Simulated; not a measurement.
# SmW2: one candidate of a structure search

The task: take a trial cell of SmW2 to zero force and stress.

Method: DFT PBE, scalar-relativistic, plane waves, PAW; 4f electrons in the core of a trivalent norm-conserving potential.

1 further run of the same task is left out (it didn't finish).

### Step 1. The starting structure

It takes space group I4/mmm (No. 139, tetragonal). Conventional cell: a = 3.607 Å, b = 3.607 Å, c = 9.000 Å, α = 90.00°, β = 90.00°, γ = 90.00°. Sm (site symmetry 4/mmm) has 10 W at 2.93 to 2.99 Å in its first shell of neighbours. Around W (site symmetry 4mm) lie 5 W at 2.89 to 3.13 Å and 5 Sm at 2.93 to 2.99 Å.

Structure file:

```
Sm W
1.0
    -1.80334    1.80334    4.50024
     1.80334   -1.80334    4.50024
     1.80334    1.80334   -4.50024
Sm W
1 2
Direct
  0.00000 0.00000 0.00000
  0.32600 0.32600 0.00000
  0.67400 0.67400 0.00000
```

The cell is invented: species swapped into a database cell of HoAg2 (I4/mmm, No. 139), with Sm on the Ho sites and W on the Ag sites. Lengths come from tabulated atomic sizes and are only a guess.

### Step 2. The guess as it stands, on a coarse mesh

input.yaml reads:

```yaml
crystal:
  lattice:
    - [-1.80333938, 1.80333938, 4.50023877]
    - [1.80333938, -1.80333938, 4.50023877]
    - [1.80333938, 1.80333938, -4.50023877]
  atoms:
    - { symbol: Sm, position: [0.0, 0.0, 0.0] }
    - { symbol: W, position: [0.32600001, 0.32600001, 0.0] }
    - { symbol: W, position: [0.67399999, 0.67399999, 0.0] }
basis:
  ecutwfc: 690
kpoints:
  mp_grid: { grid: [6, 6, 6] }
hamiltonian:
  xc: pbe
  pseudopotentials:
    kind: paw
    paw: { Sm: "pseudopotentials/pbe/nc/lanthanide_3plus/Sm.nc.paw" }
scf:
  occupations: { method: gaussian, width: 0.1 }
  lower_state_search: "off"
output:
  forces: true
  stress: true
  eigenvalues: true
```

On the command line:

```
$ dft run input.yaml --threads 1 --pin off --max-ram 2560MiB --backend cpu --events-out ev --progress --plain --runs-dir out
```

Log (excerpt; [...] marks lines left out):

```text
Warning: RAYON_NUM_THREADS=1 ignored (pool sized by the plan → 1); use --threads N
[...]
Sm: read from a norm-conserving record beside PAW files; such a site has no one-centre terms, and under a hybrid no exact exchange with its core (scaled_semilocal), whatever hamiltonian.pseudopotentials.frozen_core_exchange says
[...]
Pseudopotentials: kind: paw
Pseudopotential: Sm, nc, valence charge 11, recommended cutoff 680.284656 eV (normal), <dir>
Pseudopotential: W, paw, valence charge 14, recommended cutoff 420 eV (normal), W.paw
Functional definition: PBE
[...]
Crystal: 3 atoms, lattice volume = 58.540 Å³
Basis set: ecut = 690 eV, 2395 PW (Γ), FFT grids on a1+a3, a2+a3, a3, exchange–correlation on 64×64×90 points (8 copies of the dense FFT grid, shifted against one another)
Bands: 24, of which v1, the nominal top of the filled ones, is band 20 counted from 1 (19 counted from 0)
Symmetry: 16 space group operations
Space group: I4/mmm (ITA 139), of the structure as read, at distance tolerance 3.9e-5 Å
k-points: 30 of 216
[...]
SCF iter   1: F=—  HF=-21860.931315 eV  |F-HF|=—  |Δ(HF+E_count)|=         —  Δρ=1.15e-1  dr2=2.07e1  ethr=3.10e-3  ⟨swp⟩=6.0  Hψ=3269  notcnv=0
[...]
SCF iter   8: F=-21856.901299 eV  HF=-21856.901299 eV  |F-HF|=1.11e-9  |Δ(HF+E_count)|=   2.66e-8  Δρ=2.32e-6  dr2=2.89e-9  ethr=2.56e-10  ⟨swp⟩=4.7  Hψ=2355  notcnv=0
[...]
SCF converged after 8 iterations
Free energy (F): -21856.901299 eV
[...]
E sigma→0 (E₀):  -21856.890252 eV
Entropy (-TS):   -0.022094 eV (-7.365 meV/atom)
Fermi energy:    18.064011 eV
[...]
--- Forces (eV/Å), atoms counted from 1 ---
  atom   1  Sm     0.00000000     0.00000000    -0.00000000
  atom   2  W      0.00000000     0.00000000    -0.91703377
  atom   3  W     -0.00000000    -0.00000000     0.91703377
[...]
--- Stress (GPa, compression-positive) ---
       -3.611914      -0.000000       0.000000
       -0.000000      -3.611914       0.000000
        0.000000      -0.000000      13.681080
  P = ⅓ Tr σ = 2.1524 GPa (21.524 kbar)
--- Band table (eV; the first three rows and the last of 30) ---
  k-point 0: bands = ["-55.7275", "-55.6644", "-21.4966", "-20.1043", "-20.1043", "-20.0260", "-19.7825", "-19.7825", "-19.7730", "-1.3301", "-0.9054", "-0.9054", "10.8839", "14.7227", "16.0453", "16.0766", "16.5141", "16.8998", "18.0961", "18.0961", "18.5389", "18.5389", "19.6446", "20.8327"]
[...]
```

Run time: 12 s. Hardware: 1 thread of Intel Xeon at 2.50GHz (Skylake/Cascade Lake), shared host; peak memory 0.38 GiB.

From the probe: pressure 2.2 GPa, largest force 0.92 eV/Å, gap on this mesh none (metal). A cheap, loose relaxation comes first.

### Step 3. A loose first relaxation

Changes to input.yaml since step 2:

```diff
@@ -25 +25,6 @@
   eigenvalues: true
+relax:
+  adjacent_minimum: "off"
+  f_tol: 0.04
+  max_steps: 70
+  cell: { stress_tol: 0.4 }
```

On the command line:

```
$ dft run input.yaml --threads 1 --pin off --max-ram 2560MiB --backend cpu --events-out ev --progress --plain --runs-dir out
```

Log:

```text
Warning: RAYON_NUM_THREADS=1 ignored (pool sized by the plan → 1); use --threads N
basis.fft_grid_basis auto: the FFT boxes are laid along the combinations [[1, 0, 1], [0, 1, 1], [0, 0, 1]] of the cell's own vectors, 3.607, 3.607 and 5.173 Å long. The dense box has 32×32×45 points. Along the cell's own vectors, as sized, it would have 45×45×45, 1.98 times as many. Of the 16 symmetry operations that the crystal satisfies within crystal.symmetry.tolerance (time reversal apart; of a slab, those that keep its plane) the dense box along the cell's own vectors carries 16, and the one as laid loses 12 of those. basis.fft_grid_basis: typed keeps the cell's own vectors: state it where this run's energies or levels are differenced outside the engine with another run's, or held beside a run that keeps those vectors.
Sm: read from a norm-conserving record beside PAW files; such a site has no one-centre terms, and under a hybrid no exact exchange with its core (scaled_semilocal), whatever hamiltonian.pseudopotentials.frozen_core_exchange says
Engine: dft, x86_64-unknown-linux-gnu
[... 4 set-up lines as earlier in the session ...]
  parameter kappa = 0.804
  parameter beta = 0.06672455060314922
  exchange = pbe_x(kappa = kappa, mu = beta*pi^2/3)
  correlation = pbe_c(beta = beta)
Crystal: 3 atoms, lattice volume = 58.540 Å³
Basis set: ecut = 690 eV, 2395 PW (Γ), FFT grids on a1+a3, a2+a3, a3, exchange–correlation on 64×64×90 points (8 copies of the dense FFT grid, shifted against one another)
Bands: 24, of which v1, the nominal top of the filled ones, is band 20 counted from 1 (19 counted from 0)
[... 2 set-up lines as earlier in the session ...]
k-points: 30 of 216
Non-local potential: Sm, projectors of the file, l = 0: 2, l = 1: 2, l = 2: 2, l = 3: 1
Non-local potential: W, projectors of the file, l = 0: 3, l = 1: 2, l = 2: 2, l = 3: 1
PAW form: soft (Blöchl's): semilocal exchange-correlation on the pseudo side does not see the compensation charge
PAW one-centre angular grid: W, 590 points (default); XC on 64 Gauss nodes
Initial density: superposition of atomic densities (chi_scale 0.1, normalization cell, long waves kept (reshape's long-wave potential 0.00 eV rms))
Initial wavefunctions: pseudopotential atomic-orbital guess
Functional: x = pbe(κ = 0.804, μ = 0.2195149727645171), c = pbe(β = 0.06672455060314922)
SCF iter   1: F=—  HF=-21860.931315 eV  |F-HF|=—  |Δ(HF+E_count)|=         —  Δρ=1.15e-1  dr2=2.07e1  ethr=3.10e-3  ⟨swp⟩=6.0  Hψ=3269  notcnv=0
preconditioner: auto → Kerker (q_TF=auto, 2.550 Å⁻¹)  [metal: Δε(μ)=0.031 eV  Ē_g=9.642 eV  σ=0.100 eV  W_gap=0.17  n_scr=14 (ndim 8)  ℏωp=22.2 eV  f_vac=0.000  D(μ)=3.48/eV (n_scr^D=32)]
SCF iter   2: F=—  HF=-21857.462443 eV  |F-HF|=—  |Δ(HF+E_count)|=    3.47e0  Δρ=4.62e-2  dr2=2.99e0  ethr=3.10e-3  ⟨swp⟩=3.0  Hψ=1616  notcnv=0  defer=4
SCF iter   3: F=—  HF=-21856.900933 eV  |F-HF|=—  |Δ(HF+E_count)|=   5.62e-1  Δρ=7.99e-3  dr2=2.79e-2  ethr=3.10e-3  ⟨swp⟩=3.3  Hψ=1196  notcnv=0  defer=4
SCF iter   4: F=—  HF=-21856.901415 eV  |F-HF|=—  |Δ(HF+E_count)|=   4.82e-4  Δρ=1.58e-3  dr2=1.18e-3  ethr=7.15e-5  ⟨swp⟩=2.6  Hψ=1401  notcnv=0
SCF iter   5: F=—  HF=-21856.901320 eV  |F-HF|=—  |Δ(HF+E_count)|=   9.46e-5  Δρ=4.85e-4  dr2=1.15e-4  ethr=3.03e-6  ⟨swp⟩=2.2  Hψ=941  notcnv=0
SCF iter   6: F=—  HF=-21856.901306 eV  |F-HF|=—  |Δ(HF+E_count)|=   1.48e-5  Δρ=6.74e-5  dr2=2.11e-6  ethr=2.95e-7  ⟨swp⟩=2.8  Hψ=1168  notcnv=0
SCF iter   7: F=—  HF=-21856.901299 eV  |F-HF|=—  |Δ(HF+E_count)|=   6.88e-6  Δρ=1.19e-5  dr2=1.43e-7  ethr=2.56e-10  ⟨swp⟩=8.1  Hψ=3875  notcnv=0
SCF iter   8: F=-21856.901299 eV  HF=-21856.901299 eV  |F-HF|=1.10e-9  |Δ(HF+E_count)|=   2.64e-8  Δρ=2.32e-6  dr2=2.87e-9  ethr=2.56e-10  ⟨swp⟩=4.6  Hψ=2354  notcnv=0
SCF 1 converged in 8 iterations: F = -21856.901299 eV  dr2 = 2.87e-9
relax step   1: F+E_penalty+E_count = -21856.90129879 eV  Δ(F+E_penalty+E_count) = +0.000e0 eV  max|allowed force component| = 9.170e-1 eV/Å  Δτ_max = 0.0000 Å  P = +2.152 GPa  Ω = 58.540 Å³  (8 SCF iters, dr2 threshold 1.00e-7 eV, accepted)
Crystal: 3 atoms, lattice volume = 59.714 Å³
Basis set: ecut = 690 eV, 2477 PW (Γ), FFT grids on a1+a3, a2+a3, a3, exchange–correlation on 64×64×90 points (8 copies of the dense FFT grid, shifted against one another)
Initial density: handed on by an earlier stage of this run
Initial wavefunctions: those handed on with the density
iter 1 solved again at ethr=5.26e-4 eV; its pass at ethr=3.10e-3 eV (dr2=2.05e-1 eV) is discarded
SCF iter   1: F=—  HF=-21857.479000 eV  |F-HF|=—  |Δ(HF+E_count)|=         —  Δρ=1.33e-2  dr2=2.05e-1  ethr=5.26e-4  ⟨swp⟩=1.8  Hψ=4744  notcnv=0
preconditioner: auto → Kerker (q_TF=auto, 2.541 Å⁻¹)  [metal: Δε(μ)=0.067 eV  Ē_g=8.645 eV  σ=0.100 eV  W_gap=0.36  n_scr=14 (ndim 8)  ℏωp=22.0 eV  f_vac=0.000  D(μ)=3.04/eV (n_scr^D=32)]
SCF iter   2: F=—  HF=-21857.450303 eV  |F-HF|=—  |Δ(HF+E_count)|=   2.87e-2  Δρ=7.43e-3  dr2=6.27e-2  ethr=5.26e-4  ⟨swp⟩=1.8  Hψ=787  notcnv=0
SCF iter   3: F=—  HF=-21857.438112 eV  |F-HF|=—  |Δ(HF+E_count)|=   1.22e-2  Δρ=1.36e-3  dr2=1.63e-3  ethr=1.61e-4  ⟨swp⟩=2.2  Hψ=923  notcnv=0
SCF iter   4: F=—  HF=-21857.437783 eV  |F-HF|=—  |Δ(HF+E_count)|=   3.30e-4  Δρ=2.26e-4  dr2=2.43e-5  ethr=4.18e-6  ⟨swp⟩=2.0  Hψ=1025  notcnv=0
SCF iter   5: F=—  HF=-21857.437775 eV  |F-HF|=—  |Δ(HF+E_count)|=   7.40e-6  Δρ=4.34e-5  dr2=8.68e-7  ethr=6.22e-8  ⟨swp⟩=2.7  Hψ=1124  notcnv=0
SCF iter   6: F=-21857.437775 eV  HF=-21857.437775 eV  |F-HF|=6.44e-10  |Δ(HF+E_count)|=   1.17e-7  Δρ=6.29e-6  dr2=1.51e-8  ethr=7.69e-10  ⟨swp⟩=7.4  Hψ=3557  notcnv=0
SCF 2 converged in 6 iterations: F = -21857.437775 eV  dr2 = 1.51e-8
relax step   2: F+E_penalty+E_count = -21857.43777534 eV  Δ(F+E_penalty+E_count) = -5.365e-1 eV  max|allowed force component| = 3.458e-1 eV/Å  Δτ_max = 0.1018 Å  P = +2.049 GPa  Ω = 59.714 Å³  energy of the carried Pulay correction = -1.480e-5 eV  (6 SCF iters, dr2 threshold 3.00e-7 eV, accepted)
Crystal: 3 atoms, lattice volume = 60.150 Å³
Basis set: ecut = 690 eV, 2461 PW (Γ), FFT grids on a1+a3, a2+a3, a3, exchange–correlation on 64×64×90 points (8 copies of the dense FFT grid, shifted against one another)
iter 1 solved again at ethr=4.26e-5 eV; its pass at ethr=3.10e-3 eV (dr2=1.66e-2 eV) is discarded
SCF iter   1: F=—  HF=-21857.917558 eV  |F-HF|=—  |Δ(HF+E_count)|=         —  Δρ=5.71e-3  dr2=1.70e-2  ethr=4.26e-5  ⟨swp⟩=2.6  Hψ=4842  notcnv=0
preconditioner: auto → Kerker (q_TF=auto, 2.538 Å⁻¹)  [metal: Δε(μ)=0.022 eV  Ē_g=8.784 eV  σ=0.100 eV  W_gap=0.12  n_scr=10 (ndim 8)  ℏωp=21.9 eV  f_vac=0.000  D(μ)=3.03/eV (n_scr^D=32)]
SCF iter   2: F=—  HF=-21857.914511 eV  |F-HF|=—  |Δ(HF+E_count)|=   3.05e-3  Δρ=3.20e-3  dr2=5.21e-3  ethr=4.26e-5  ⟨swp⟩=1.2  Hψ=743  notcnv=0
SCF iter   3: F=—  HF=-21857.913413 eV  |F-HF|=—  |Δ(HF+E_count)|=   1.10e-3  Δρ=4.14e-4  dr2=8.76e-5  ethr=1.34e-5  ⟨swp⟩=2.3  Hψ=1082  notcnv=0
SCF iter   4: F=—  HF=-21857.913407 eV  |F-HF|=—  |Δ(HF+E_count)|=   5.08e-6  Δρ=7.75e-5  dr2=3.43e-6  ethr=2.25e-7  ⟨swp⟩=2.9  Hψ=1267  notcnv=0
iter 5 did not close the SCF: its close was put off for the readings that it lacked (scf_convergence_deferred on its scf_iter line)
SCF iter   5: F=-21857.913407 eV  HF=-21857.913407 eV  |F-HF|=2.71e-8  |Δ(HF+E_count)|=   1.75e-7  Δρ=1.37e-5  dr2=1.17e-7  ethr=8.79e-9  ⟨swp⟩=2.3  Hψ=972  notcnv=0
SCF iter   6: F=-21857.913407 eV  HF=-21857.913407 eV  |F-HF|=3.93e-10  |Δ(HF+E_count)|=   5.90e-9  Δρ=2.59e-6  dr2=3.56e-9  ethr=3.00e-10  ⟨swp⟩=4.1  Hψ=3051  notcnv=0
SCF 3 converged in 6 iterations: F = -21857.913407 eV  dr2 = 3.56e-9
relax step   3: F+E_penalty+E_count = -21857.91340731 eV  Δ(F+E_penalty+E_count) = -4.756e-1 eV  max|allowed force component| = 2.894e-2 eV/Å  Δτ_max = 0.0313 Å  P = +1.228 GPa  Ω = 60.150 Å³  energy of the carried Pulay correction = -2.020e-5 eV  (6 SCF iters, dr2 threshold 3.00e-7 eV, accepted)
[... 12 lines left out ...]
relax step   4: F+E_penalty+E_count = -21858.28555645 eV  Δ(F+E_penalty+E_count) = -3.721e-1 eV  max|allowed force component| = 4.873e-1 eV/Å  Δτ_max = 0.0080 Å  P = +1.143 GPa  Ω = 59.584 Å³  energy of the carried Pulay correction = -1.317e-5 eV  (6 SCF iters, dr2 threshold 3.00e-7 eV, accepted)
[... 12 lines left out ...]
relax step   5: F+E_penalty+E_count = -21858.45424240 eV  Δ(F+E_penalty+E_count) = -1.687e-1 eV  max|allowed force component| = 7.641e-1 eV/Å  Δτ_max = 0.0493 Å  P = +6.149 GPa  Ω = 58.943 Å³  energy of the carried Pulay correction = -5.118e-6 eV  (6 SCF iters, dr2 threshold 3.00e-7 eV, accepted)
[... 12 lines left out ...]
relax step   6: F+E_penalty+E_count = -21858.52088446 eV  Δ(F+E_penalty+E_count) = -6.664e-2 eV  max|allowed force component| = 4.056e-1 eV/Å  Δτ_max = 0.0127 Å  P = -1.400 GPa  Ω = 61.292 Å³  energy of the carried Pulay correction = -3.421e-5 eV  (6 SCF iters, dr2 threshold 3.00e-7 eV, accepted)
[... 11 lines left out ...]
relax step   7: F+E_penalty+E_count = -21858.52767211 eV  Δ(F+E_penalty+E_count) = -6.788e-3 eV  max|allowed force component| = 5.921e-3 eV/Å  Δτ_max = 0.0113 Å  P = -0.101 GPa  Ω = 61.127 Å³  energy of the carried Pulay correction = -3.221e-5 eV  (6 SCF iters, dr2 threshold 3.00e-7 eV, accepted)
[... 12 lines left out ...]
relax step   8: F+E_penalty+E_count = -21858.54770678 eV  Δ(F+E_penalty+E_count) = -2.003e-2 eV  max|allowed force component| = 5.925e-3 eV/Å  Δτ_max = 0.0000 Å  P = +0.302 GPa  Ω = 61.127 Å³  stress off target by 9.23e-1 GPa  SCF on the basis re-selected at this cell (its energy is not comparable with the rows above)  (6 SCF iters)
[... 14 lines left out ...]
relax step   9: F+E_penalty+E_count = -21858.54867246 eV  Δ(F+E_penalty+E_count) = -9.657e-4 eV  max|allowed force component| = 2.643e-3 eV/Å  Δτ_max = 0.0018 Å  P = +0.064 GPa  Ω = 61.294 Å³  energy of the carried Pulay correction = -1.833e-6 eV  (6 SCF iters, dr2 threshold 3.00e-7 eV, accepted)
iter 1 solved again at ethr=1.03e-8 eV; its pass at ethr=3.10e-3 eV (dr2=4.01e-6 eV) is discarded
SCF iter   1: F=—  HF=-21858.548674 eV  |F-HF|=—  |Δ(HF+E_count)|=         —  Δρ=1.98e-5  dr2=3.25e-9  ethr=1.03e-8  ⟨swp⟩=4.4  Hψ=5906  notcnv=0
preconditioner: auto → Kerker (q_TF=auto, 2.530 Å⁻¹)  [metal: Δε(μ)=0.012 eV  Ē_g=8.995 eV  σ=0.100 eV  W_gap=0.07  n_scr=12 (ndim 8)  ℏωp=21.7 eV  f_vac=0.000  D(μ)=3.75/eV (n_scr^D=32)]
iter 2 did not close the SCF: its close was put off for the readings that it lacked (scf_convergence_deferred on its scf_iter line)
SCF iter   2: F=-21858.548675 eV  HF=-21858.548675 eV  |F-HF|=2.72e-7  |Δ(HF+E_count)|=   1.33e-6  Δρ=1.00e-5  dr2=8.73e-10  ethr=8.33e-12  ⟨swp⟩=3.0  Hψ=1384  notcnv=0
iter 3 did not close the SCF: its close was put off for the readings that it lacked (scf_convergence_deferred on its scf_iter line)
SCF iter   3: F=-21858.548675 eV  HF=-21858.548675 eV  |F-HF|=3.64e-12  |Δ(HF+E_count)|=   2.72e-7  Δρ=1.02e-7  dr2=5.85e-12  ethr=2.24e-12  ⟨swp⟩=1.6  Hψ=750  notcnv=0
iter 4 did not close the SCF: its close was put off for the readings that it lacked (scf_convergence_deferred on its scf_iter line)
SCF iter   4: F=-21858.548675 eV  HF=-21858.548675 eV  |F-HF|=1.09e-11  |Δ(HF+E_count)|=  7.28e-12  Δρ=4.40e-8  dr2=1.38e-12  ethr=1.00e-12  ⟨swp⟩=1.2  Hψ=726  notcnv=0
iter 5 did not close the SCF: its close was put off for the readings that it lacked (scf_convergence_deferred on its scf_iter line)
SCF iter   5: F=-21858.548675 eV  HF=-21858.548675 eV  |F-HF|=3.64e-12  |Δ(HF+E_count)|=  7.28e-12  Δρ=8.74e-9  dr2=3.86e-14  ethr=1.00e-12  ⟨swp⟩=1.1  Hψ=724  notcnv=0
SCF iter   6: F=-21858.548675 eV  HF=-21858.548675 eV  |F-HF|=7.28e-12  |Δ(HF+E_count)|=  3.64e-12  Δρ=3.14e-9  dr2=8.23e-15  ethr=1.00e-12  ⟨swp⟩=2.7  Hψ=1935  notcnv=0
SCF 10 converged in 6 iterations: F = -21858.548675 eV  dr2 = 8.23e-15
relax step  10: F+E_penalty+E_count = -21858.54867514 eV  Δ(F+E_penalty+E_count) = -2.681e-6 eV  max|allowed force component| = 2.644e-3 eV/Å  Δτ_max = 0.0000 Å  P = +0.065 GPa  Ω = 61.294 Å³  stress off target by 1.61e-1 GPa  SCF on the basis re-selected at this cell (its energy is not comparable with the rows above)  (6 SCF iters)
basis re-selected at this cell: Δ(F+E_penalty+E_count) = -2.681e-6 eV, ΔP = +0.000 GPa vs the last step (what re-selecting the basis moved, of the pressure what is left beyond the Pulay correction that the steps carried, after the strain that the cell walked since its last selection, with what the two solves' SCF thresholds leave and, on support functions, any second-order correction that the steps lacked; it is no measure of the basis error at this ecutwfc). This SCF's stress stands 1.61e-1 GPa from its target on what of the cell is left free (relax.cell.stress_tol is 4.00e-1 GPa) and its largest allowed force component is 2.64e-3 eV/Å (relax.f_tol is 4.00e-2 eV/Å): within both
SCF converged after 6 iterations
Free energy (F): -21858.548675 eV
Harris-Foulkes:  -21858.548675 eV  (|F-HF|=7.28e-12)
Internal energy: -21858.529944 eV  (E = F + TS)
E sigma→0 (E₀):  -21858.539309 eV
Entropy (-TS):   -0.018731 eV (-6.244 meV/atom)
Fermi energy:    17.205344 eV
--- Per-component energies (eV) ---
  E_band       = -309.351647
  E_kinetic    = 1159.660220
  E_local      = -2160.002450  (includes V_loc(G=0)·N_el)
  E_nonlocal   = 38.094353
  E_hartree    = 783.328365
  E_xc         = -804.691023
  E_vxc        = -663.499857  (∫ρ·V_xc dr)
  E_paw        = -17125.411704  (= ΣΔE_a)
  E_vpaw       = -250.260628  (= ΣTr[D̂ρ^β])
  E_aug_tail   = -0.000016  (compensation charges beyond the density's cutoff)
  E_ewald      = -3749.507690
  E_smearing   = -0.018731  (= −TS)
  E_closure    = 0.000000  (closes the sum)
  Σ components = -21858.548675   (vs F -21858.548675, Δ=0.00e0)
--- Forces (eV/Å), atoms counted from 1 ---
  atom   1  Sm     0.00000000     0.00000000     0.00000000
  atom   2  W      0.00000000    -0.00000000     0.00264420
  atom   3  W      0.00000000    -0.00000000    -0.00264420
  max |Σ_I F_I| component: 3.47e-18 eV/Å
--- Stress (GPa, compression-positive) ---
        0.016274       0.000000       0.000000
        0.000000       0.016274      -0.000000
        0.000000      -0.000000       0.161049
  P = ⅓ Tr σ = 0.0645 GPa (0.645 kbar)
--- Band table (eV; the first three rows and the last of 30) ---
  k-point 0: bands = ["-56.3328", "-56.1641", "-23.0608", "-20.8028", "-20.8028", "-20.6986", "-20.3913", "-20.0905", "-20.0905", "-2.6026", "-2.0780", "-2.0780", "9.8531", "13.0406", "14.3259", "14.4701", "16.1204", "16.4828", "17.1321", "17.1321", "18.5830", "18.6407", "18.6407", "19.8395"]
  k-point 1: bands = ["-56.3095", "-56.1829", "-23.0104", "-20.8675", "-20.7780", "-20.7755", "-20.2718", "-20.2132", "-20.0903", "-2.5316", "-2.3687", "-2.3364", "11.0011", "13.7259", "14.4725", "14.8431", "15.9320", "16.2167", "16.2680", "16.6760", "18.3299", "18.3602", "19.3702", "19.8195"]
  k-point 2: bands = ["-56.2626", "-56.2204", "-22.9108", "-20.9946", "-20.9517", "-20.6353", "-20.4361", "-20.1215", "-20.0902", "-2.8367", "-2.8114", "-2.3922", "12.9050", "14.0496", "14.6386", "15.2456", "15.5841", "15.9194", "15.9569", "16.4968", "18.3243", "18.5137", "20.1622", "20.6471"]
  k-point 29: bands = ["-56.3328", "-56.1641", "-23.0654", "-20.8031", "-20.8031", "-20.7050", "-20.3762", "-20.0901", "-20.0901", "-2.6520", "-2.0762", "-2.0762", "10.8953", "12.8524", "13.1478", "13.6130", "16.5274", "17.2806", "17.2806", "17.4619", "17.7043", "17.7043", "18.2521", "18.7061"]
--- Relaxed structure (8 steps of the walk, 8 accepted, 2 SCFs on fresh bases) ---
  F+E_penalty+E_count = -21858.54867514 eV   max|allowed force component| = 2.644e-3 eV/Å   (the final SCF, on the basis selected at the relaxed cell)
  cell:  # Å, volume = 61.2937 Å³
    - [-1.6523604183598606, 1.6523604183598606, 5.612369955737499]
    - [1.6523604183598606, -1.6523604183598606, 5.612369955737499]
    - [1.6523604183598606, 1.6523604183598606, -5.612369955737499]
  atoms:
    - { symbol: Sm, position: [4.095657558244089e-19, 4.0956575582440897e-19, -9.537768393452212e-35] }
    - { symbol: W, position: [0.306580685889167, 0.306580685889167, -2.92067252505166e-34] }
    - { symbol: W, position: [0.6934193141108331, 0.6934193141108331, 1.2043240112577437e-34] }
```

Wall time 1.9 min (1 thread of Intel Xeon at 2.50GHz (Skylake/Cascade Lake), shared host); peak memory 0.41 GiB.

Relaxation path:

| step | E - E(step 1) (eV/cell) | largest force component (eV/Å) | pressure (GPa) | volume (Å³) |
| --- | --- | --- | --- | --- |
| 1 | 0.0000 | 0.9170 | 2.15 | 58.54 |
| 2 | -0.5365 | 0.3458 | 2.05 | 59.71 |
| 3 | -1.0121 | 0.0289 | 1.23 | 60.15 |
| 4 | -1.3843 | 0.4873 | 1.14 | 59.58 |
| 5 | -1.5529 | 0.7641 | 6.15 | 58.94 |
| 6 | -1.6196 | 0.4056 | -1.40 | 61.29 |
| 7 | -1.6264 | 0.0059 | -0.10 | 61.13 |
| 8 | -1.6464 | 0.0059 | 0.30 | 61.13 |
| 9 | -1.6474 | 0.0026 | 0.06 | 61.29 |
| 10 | -1.6474 | 0.0026 | 0.06 | 61.29 |

Step 1 is the start. Steps 8, 10 each repeat the geometry before them on a plane-wave basis chosen anew, so the energy can jump there without any move.

Lengths and angles in the start's conventional setting:

|  | before | after | change |
| --- | --- | --- | --- |
| a (Å) | 3.607 | 3.305 | -8.4 % |
| b (Å) | 3.607 | 3.305 | -8.4 % |
| c (Å) | 9.000 | 11.225 | +24.7 % |
| volume (Å³/atom) | 19.51 | 20.43 | +4.7 % |
| shortest distance (Å) | 2.894 | 2.660 | -8.1 % |
| space group (0.01 Å) | I4/mmm | I4/mmm | same |

The run keeps the 16 symmetry operations of the start, so it could not have lowered the symmetry.

(Continued in part 2 of 2.)
